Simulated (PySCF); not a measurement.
# C₅H₁₂SSi: runs on many settings, part 2 of 3

PySCF 2.14.0. Atoms count from 0. Earlier steps stand in the parts before.

## 3. TDDFT and polarisability: BP86/3-21G

What the job is given:

```
{"job": {"kind": "uv", "xc": "BP86", "basis": "3-21G", "nstates": 25, "ntriplets": 5, "tda": false, "scf": {"conv": 1e-11}}, "charge": 0, "multiplicity": 1}
C      3.783580     0.426499     0.373602
S      2.253522     1.127847    -0.313393
Si     0.912808    -0.481415     0.147101
C     -0.785378    -0.037151    -0.539739
C     -1.602109     1.037410     0.209045
C     -2.799822     0.079453     0.256613
C     -1.908433    -1.054717    -0.266108
H      3.651196     0.225447     1.431807
H      4.035326    -0.486923    -0.155924
H      4.563129     1.166899     0.230281
H      0.888373    -0.634896     1.604155
H      1.452447    -1.699686    -0.461164
H     -0.723837     0.198532    -1.603352
H     -1.208371     1.278621     1.194877
H     -1.758787     1.965826    -0.335806
H     -3.593388     0.352827    -0.436365
H     -3.235785    -0.082165     1.240709
H     -1.652098    -1.783063     0.501274
H     -2.282178    -1.590094    -1.137073
```

With the program's defaults for keys left out, this is: TDDFT BP86/3-21G, vertical, gas phase, core orbitals frozen in the response.

Standard output:

```text
final grid: 144176 points
cycle   1  E = -880.8146698420  dE = -4.086e-02  |g| = 4.928e-01  |ddm| = 4.079e+00
cycle   2  E = -880.7360033373  dE =  7.867e-02  |g| = 7.246e-01  |ddm| = 1.702e+00
cycle   3  E = -880.8858373441  dE = -1.498e-01  |g| = 4.470e-02  |ddm| = 1.067e+00
cycle   4  E = -880.8863490210  dE = -5.117e-04  |g| = 2.552e-02  |ddm| = 1.120e-01
cycle   5  E = -880.8865127956  dE = -1.638e-04  |g| = 5.664e-03  |ddm| = 3.825e-02
cycle   6  E = -880.8865233409  dE = -1.055e-05  |g| = 1.192e-03  |ddm| = 1.217e-02
cycle   7  E = -880.8865238546  dE = -5.137e-07  |g| = 2.947e-04  |ddm| = 2.236e-03
cycle   8  E = -880.8865238791  dE = -2.444e-08  |g| = 9.364e-05  |ddm| = 5.921e-04
cycle   9  E = -880.8865238820  dE = -2.910e-09  |g| = 2.069e-05  |ddm| = 1.673e-04
cycle  10  E = -880.8865238821  dE = -1.337e-10  |g| = 7.514e-06  |ddm| = 3.470e-05
cycle  11  E = -880.8865238821  dE = -5.002e-12  |g| = 3.418e-06  |ddm| = 1.360e-05
cycle  12  E = -880.8865238821  dE = -1.819e-12  |g| = 3.232e-07  |ddm| = 5.758e-06
converged SCF energy = -880.8865238821

Static polarisability (au): isotropic 85.184, principal 66.330 77.819 111.401

Singlet excitations
state   eV       nm        f      main configurations
  1   5.3192    233.1   0.00159   H->L 0.99
  2   6.0732    204.1   0.00042   H->L+1 0.96
  3   6.8201    181.8   0.00501   H-1->L 0.85, H-2->L 0.13
  4   7.0193    176.6   0.00330   H->L+2 0.96
  5   7.1830    172.6   0.02387   H-2->L 0.50, H->L+3 0.32
  6   7.3323    169.1   0.00066   H-3->L 0.92
  7   7.3429    168.8   0.00696   H->L+4 0.41, H->L+3 0.36
  8   7.4263    167.0   0.02569   H-1->L+1 0.38, H-4->L 0.30, H->L+4 0.26
  9   7.4612    166.2   0.02811   H-4->L 0.58, H-1->L+1 0.40
 10   7.7049    160.9   0.10198   H-2->L+1 0.43, H->L+4 0.14, H-2->L 0.11
 11   7.7383    160.2   0.13283   H-2->L+1 0.51, H-2->L 0.12, H->L+4 0.10
 12   7.9243    156.5   0.00905   H->L+5 0.66, H-3->L+1 0.30
 13   7.9759    155.4   0.02979   H-3->L+1 0.68, H->L+5 0.26
 14   8.0762    153.5   0.00602   H-4->L+1 0.96
 15   8.4535    146.7   0.00958   H->L+6 0.66, H-1->L+2 0.27
 16   8.5065    145.8   0.08508   H-1->L+2 0.38, H->L+6 0.29, H->L+7 0.13
 17   8.5266    145.4   0.01588   H-5->L 0.78, H-1->L+2 0.16
 18   8.5597    144.8   0.02778   H->L+7 0.84
 19   8.7711    141.4   0.00566   H-1->L+3 0.85
 20   8.8627    139.9   0.03234   H-2->L+2 0.55, H-1->L+4 0.12, H-6->L 0.08
 21   8.9272    138.9   0.00509   H-1->L+4 0.79
 22   9.0063    137.7   0.00520   H-2->L+3 0.39, H-5->L+1 0.26, H-6->L 0.21
 23   9.0237    137.4   0.00737   H-3->L+2 0.53, H-6->L 0.20, H-2->L+3 0.17
 24   9.0828    136.5   0.05331   H-3->L+2 0.37, H-6->L 0.21, H-4->L+2 0.20
 25   9.1209    135.9   0.03185   H-2->L+4 0.54, H-4->L+2 0.17, H-5->L+1 0.13

Triplet excitations (Tamm-Dancoff, eV): 5.0465 5.5668 6.3667 6.6664 6.6974
```

Wall time 27 s (1 thread of Intel Xeon Platinum 8259CL at 2.50GHz, shared host); peak memory 0.47 GiB.

Frontier orbitals and where they lie:

| orbital | eV | atoms |
| --- | --- | --- |
| HOMO−3 | -7.43 | C3 17 %, C5 15 %, C4 15 % |
| HOMO−2 | -7.03 | S1 53 %, Si2 12 %, C3 6 % |
| HOMO−1 | -6.77 | C3 23 %, Si2 17 %, S1 14 % |
| HOMO | -5.34 | S1 85 % |
| LUMO | -0.13 | Si2 56 %, S1 24 %, C3 6 % |
| LUMO+1 | 0.47 | C0 29 %, S1 26 %, Si2 20 % |
| LUMO+2 | 1.53 | Si2 29 %, S1 23 %, C0 13 % |

With each of the 25 states as a Gaussian band of 0.4 eV half-width at 1/e, the curve within the window shown has maxima at 161 nm (ε 12,000), 144 nm (ε 7,700) L/(mol cm). Beyond the last state computed it falls off for lack of states. The curve at chosen wavelengths:

| nm | ε (L/mol/cm) |
| --- | --- |
| 132 | 2258 |
| 137 | 6021 |
| 142 | 7580 |
| 148 | 6986 |
| 153 | 7437 |
| 158 | 11261 |
| 163 | 12072 |
| 169 | 7486 |
| 174 | 3828 |
| 179 | 1763 |
| 184 | 760 |
| 190 | 252 |
| 195 | 95 |
| 200 | 41 |
| 205 | 25 |
| 211 | 23 |
| 216 | 29 |
| 221 | 41 |
| 226 | 55 |
| 232 | 65 |
| 237 | 62 |
| 242 | 52 |
| 247 | 38 |
| 253 | 22 |
| 258 | 13 |
| 263 | 7 |

Ground-state properties from the same run:

| property | computed |
| --- | --- |
| dipole moment (D) | 1.75 |
| polarisability (Å³) | 12.62 |
| HOMO–LUMO gap (eV) | 5.21 |
| −ε(HOMO) (eV) | 5.34 |

## 4. Spin-spin couplings: PBE0/def2-SVPD

Same as in step 3 but for these lines:

```diff
@@ -1,2 +1,2 @@
-{"job": {"kind": "uv", "xc": "BP86", "basis": "3-21G", "nstates": 25, "ntriplets": 5, "tda": false, "scf": {"conv": 1e-11}}, "charge": 0, "multiplicity": 1}
+{"job": {"kind": "j", "xc": "PBE0", "basis": "def2-SVPD", "scf": {"guess": "atom"}}, "charge": 0, "multiplicity": 1}
 C      3.783580     0.426499     0.373602
```

Method: PBE0/def2-SVPD indirect spin-spin coupling, non-relativistic, gas phase.

Standard output:

```text
final grid: 144176 points
cycle   1  E = -884.2621686716  dE =  2.011e+00  |g| = 1.113e+00  |ddm| = 7.048e+00
cycle   2  E = -884.0081445553  dE =  2.540e-01  |g| = 1.463e+00  |ddm| = 4.077e+00
cycle   3  E = -884.5889632694  dE = -5.808e-01  |g| = 1.287e-01  |ddm| = 2.590e+00
cycle   4  E = -884.5926469746  dE = -3.684e-03  |g| = 5.351e-02  |ddm| = 4.750e-01
cycle   5  E = -884.5933616259  dE = -7.147e-04  |g| = 1.613e-02  |ddm| = 1.066e-01
cycle   6  E = -884.5934333456  dE = -7.172e-05  |g| = 3.852e-03  |ddm| = 4.211e-02
cycle   7  E = -884.5934381249  dE = -4.779e-06  |g| = 6.556e-04  |ddm| = 1.097e-02
cycle   8  E = -884.5934382402  dE = -1.153e-07  |g| = 2.178e-04  |ddm| = 1.781e-03
cycle   9  E = -884.5934382524  dE = -1.216e-08  |g| = 4.658e-05  |ddm| = 4.952e-04
cycle  10  E = -884.5934382530  dE = -6.248e-10  |g| = 1.087e-05  |ddm| = 1.240e-04
converged SCF energy = -884.5934382530

Indirect spin-spin couplings (Hz)
  i      j    bonds     total        FC       PSO       DSO        SD
  0 C    1 S    1    -11.632   -13.604     1.939     0.033         -
  0 C    2 Si   2      2.497     2.229     0.218    -0.006     0.057
  0 C    3 C    3      5.212     5.319    -0.051    -0.057         -
  0 C    4 C    4     -0.249    -0.218     0.009    -0.040         -
  0 C    6 C    4      0.249     0.283     0.010    -0.044         -
  0 C    7 H    1    174.620   173.240     0.652     0.728         -
  0 C    8 H    1    176.391   175.023     0.643     0.725         -
  0 C    9 H    1    176.418   175.047     0.679     0.691         -
  0 C   10 H    3      1.629     1.600    -0.024     0.053         -
  0 C   11 H    3      2.637     2.588    -0.026     0.074         -
  0 C   12 H    4     -0.524    -0.355     0.053    -0.222         -
  1 S    2 Si   1     14.872    13.540     2.797    -0.018    -1.447
  1 S    3 C    2      4.209     4.298    -0.095     0.006         -
  1 S    4 C    3      0.094     0.085     0.005     0.004         -
  1 S    6 C    3      1.286     1.336    -0.036    -0.014         -
  1 S    7 H    2      0.026    -0.326     0.399    -0.047         -
  1 S    8 H    2      0.039    -0.291     0.377    -0.047         -
  1 S    9 H    2      3.741     3.258     0.525    -0.042         -
  1 S   10 H    2      1.789     1.879    -0.044    -0.046         -
  1 S   11 H    2      1.544     1.644    -0.051    -0.049         -
  1 S   12 H    3      0.165     0.084     0.055     0.026         -
  2 Si   3 C    1    -75.852   -76.198     1.659    -0.133    -1.180
  2 Si   4 C    2      4.989     4.714     0.210    -0.016     0.081
  2 Si   5 C    3     -9.253    -9.178    -0.101     0.029    -0.004
  2 Si   6 C    2      3.690     3.495     0.114    -0.017     0.099
  2 Si   7 H    3     -1.743    -1.864     0.145    -0.081     0.057
  2 Si   8 H    3     -1.329    -1.448     0.127    -0.066     0.058
  2 Si   9 H    3     -8.260    -8.402    -0.130     0.290    -0.018
  2 Si  10 H    1   -169.306  -169.913     1.025    -0.371    -0.048
  2 Si  11 H    1   -167.772  -168.333     0.971    -0.358    -0.052
  2 Si  12 H    2      5.358     5.379     0.108     0.016    -0.145
  2 Si  13 H    3     -7.719    -7.709     0.090    -0.148     0.049
  2 Si  14 H    3     -3.177    -3.214    -0.111     0.143     0.005
  2 Si  15 H    4      0.151     0.214    -0.228     0.222    -0.057
  2 Si  16 H    4     -0.866    -0.859    -0.120     0.114    -0.001
  2 Si  17 H    3     -7.985    -7.916     0.078    -0.158     0.011
  2 Si  18 H    3     -2.934    -2.961    -0.120     0.132     0.014
  3 C    4 C    1     63.462    62.207     0.998     0.257         -
  3 C    5 C    2    -16.622   -16.554    -0.126     0.058         -
  3 C    6 C    1     62.644    61.390     1.000     0.255         -
  3 C    7 H    4     -0.340    -0.170     0.013    -0.183         -
  3 C    8 H    4     -0.310    -0.142    -0.000    -0.168         -
  3 C    9 H    4      2.007     2.170     0.087    -0.250         -
  3 C   10 H    2      5.319     5.525    -0.109    -0.098         -
  3 C   11 H    2      5.107     5.325    -0.123    -0.095         -
  3 C   12 H    1    167.295   165.330     0.780     1.185         -
  3 C   13 H    2     -6.643    -6.977     0.353    -0.019         -
  3 C   14 H    2     -6.657    -6.943     0.366    -0.080         -
  3 C   15 H    3      1.559     1.627     0.149    -0.217         -
  3 C   16 H    3      7.188     7.332     0.231    -0.375         -
  3 C   17 H    2     -6.395    -6.725     0.360    -0.030         -
  3 C   18 H    2     -6.438    -6.728     0.390    -0.100         -
  4 C    5 C    1     68.268    67.067     0.985     0.215         -
  4 C    6 C    2    -19.658   -19.557    -0.147     0.046         -
  4 C    9 H    5     -0.175    -0.087     0.079    -0.168         -
  4 C   10 H    3      1.919     1.884    -0.040     0.074         -
  4 C   11 H    3      6.255     6.502     0.106    -0.353         -
  4 C   12 H    2     -8.795    -9.107     0.343    -0.030         -
  4 C   13 H    1    170.657   169.102     0.588     0.966         -
  4 C   14 H    1    176.238   174.779     0.547     0.912         -
  4 C   15 H    2     -7.844    -8.062     0.380    -0.162         -
  4 C   16 H    2     -6.981    -7.176     0.388    -0.194         -
  4 C   17 H    3      1.557     1.674     0.128    -0.245         -
  4 C   18 H    3      6.986     7.183     0.227    -0.424         -
  5 C    6 C    1     68.196    67.013     0.969     0.214         -
  5 C   10 H    4     -0.164    -0.156     0.044    -0.052         -
  5 C   11 H    4     -0.435    -0.325     0.145    -0.255         -
  5 C   12 H    3      1.305     1.405     0.105    -0.205         -
  5 C   13 H    2     -7.575    -7.803     0.368    -0.141         -
  5 C   14 H    2     -6.972    -7.165     0.396    -0.203         -
  5 C   15 H    1    171.792   170.266     0.657     0.868         -
  5 C   16 H    1    172.426   170.942     0.627     0.857         -
  5 C   17 H    2     -7.675    -7.903     0.375    -0.147         -
  5 C   18 H    2     -6.973    -7.162     0.398    -0.210         -
  6 C    9 H    5      0.319     0.414     0.110    -0.205         -
  6 C   10 H    3      0.654     0.649    -0.011     0.016         -
  6 C   11 H    3      1.358     1.353    -0.016     0.021         -
  6 C   12 H    2     -8.810    -9.121     0.357    -0.046         -
  6 C   13 H    3      1.686     1.796     0.135    -0.246         -
  6 C   14 H    3      6.788     6.981     0.227    -0.420         -
  6 C   15 H    2     -7.809    -8.023     0.380    -0.166         -
  6 C   16 H    2     -7.138    -7.326     0.384    -0.197         -
  6 C   17 H    1    168.610   167.002     0.654     0.954         -
  6 C   18 H    1    175.715   174.253     0.566     0.896         -
  7 H    8 H    2    -10.559   -10.388     2.328    -2.499         -
  7 H    9 H    2    -12.978   -12.756     2.356    -2.578         -
  7 H   10 H    4      0.973     0.249    -0.746     1.469         -
  7 H   11 H    4      0.242     0.262     0.071    -0.090         -
  7 H   12 H    5     -0.530     0.039     0.415    -0.984         -
  7 H   14 H    6     -0.283     0.001     0.277    -0.561         -
  7 H   15 H    7     -0.252    -0.001     0.393    -0.644         -
  7 H   16 H    7     -0.152    -0.005     0.170    -0.317         -
  7 H   17 H    6     -0.162     0.031     0.016    -0.209         -
  7 H   18 H    6     -0.278     0.026     0.362    -0.666         -
  8 H    9 H    2    -12.863   -12.636     2.360    -2.587         -
  8 H   11 H    4      0.917     0.167    -0.732     1.482         -
  8 H   12 H    5     -0.331     0.019     0.142    -0.493         -
  8 H   13 H    6     -0.355     0.033     0.271    -0.659         -
  8 H   14 H    6     -0.384    -0.006     0.386    -0.764         -
  8 H   15 H    7     -0.259     0.007     0.397    -0.663         -
  8 H   16 H    7     -0.248     0.002     0.337    -0.588         -
  8 H   17 H    6     -0.228     0.005     0.081    -0.313         -
  8 H   18 H    6     -0.222    -0.003     0.218    -0.437         -
  9 H   10 H    4     -0.614    -0.219     0.676    -1.072         -
  9 H   11 H    4     -0.568    -0.179     0.718    -1.108         -
  9 H   12 H    5     -0.619    -0.147     0.401    -0.873         -
  9 H   13 H    6     -0.234     0.065     0.225    -0.524         -
  9 H   14 H    6     -0.287     0.016     0.297    -0.601         -
  9 H   15 H    7     -0.272    -0.006     0.423    -0.690         -
  9 H   16 H    7     -0.197     0.054     0.381    -0.632         -
  9 H   17 H    6     -0.241     0.107     0.388    -0.736         -
  9 H   18 H    6     -0.254     0.065     0.444    -0.763         -
 10 H   11 H    2     10.072    11.401     0.335    -1.664         -
 10 H   12 H    3      4.141     5.445     0.906    -2.209         -
 10 H   13 H    4      0.614    -0.069    -0.849     1.532         -
 10 H   14 H    4     -0.394    -0.065     0.646    -0.974         -
 10 H   15 H    5     -0.151     0.157     0.764    -1.073         -
 10 H   17 H    4      0.385    -0.104    -0.665     1.154         -
 10 H   18 H    4     -0.531    -0.114     0.701    -1.117         -
 11 H   12 H    3     -0.009     0.182     0.088    -0.279         -
 11 H   13 H    4     -0.631     0.370     0.449    -1.450         -
 11 H   14 H    4     -0.366     0.362     0.692    -1.420         -
 11 H   15 H    5     -0.408    -0.025     0.663    -1.046         -
 11 H   16 H    5     -0.332     0.063     0.537    -0.931         -
 12 H   13 H    3      6.776     7.276     1.695    -2.195         -
 12 H   14 H    3      8.027     7.608    -0.102     0.521         -
 12 H   15 H    4     -0.424    -0.406     0.260    -0.278         -
 12 H   16 H    4     -1.556    -0.963     1.570    -2.163         -
 12 H   17 H    3      7.251     7.782     1.719    -2.249         -
 12 H   18 H    3      8.315     7.935    -0.057     0.437         -
 13 H   14 H    2    -13.574   -13.364     1.853    -2.063         -
 13 H   15 H    3      6.183     6.796     1.734    -2.347         -
 13 H   16 H    3      7.478     7.239     0.029     0.210         -
 13 H   17 H    4     -0.486    -0.435     0.367    -0.417         -
 13 H   18 H    4     -1.371    -0.752     1.597    -2.215         -
 14 H   15 H    3      7.699     7.517     0.075     0.108         -
 14 H   16 H    3      2.234     2.750     1.472    -1.988         -
 14 H   17 H    4     -1.379    -0.756     1.598    -2.220         -
 14 H   18 H    4      0.392     0.776     1.089    -1.473         -
 15 H   16 H    2    -13.617   -13.219     1.970    -2.369         -
 15 H   17 H    3      6.124     6.753     1.749    -2.378         -
 15 H   18 H    3      7.509     7.343     0.087     0.080         -
 16 H   17 H    3      7.454     7.227     0.034     0.193         -
 16 H   18 H    3      2.156     2.682     1.470    -1.995         -
 17 H   18 H    2    -13.467   -13.221     1.887    -2.132         -
```

It took 87 s on 1 thread of Intel Xeon Platinum 8259CL at 2.50GHz, shared host; peak memory 1 GiB.

This basis has no tight s functions, so the Fermi-contact terms are rough.

In short: J(C4,H14) 176.0 Hz, J(C0,H7) 175.8 Hz, J(C5,H16) 172.4 Hz (means over like pairs).

(Continued in part 3 of 3.)
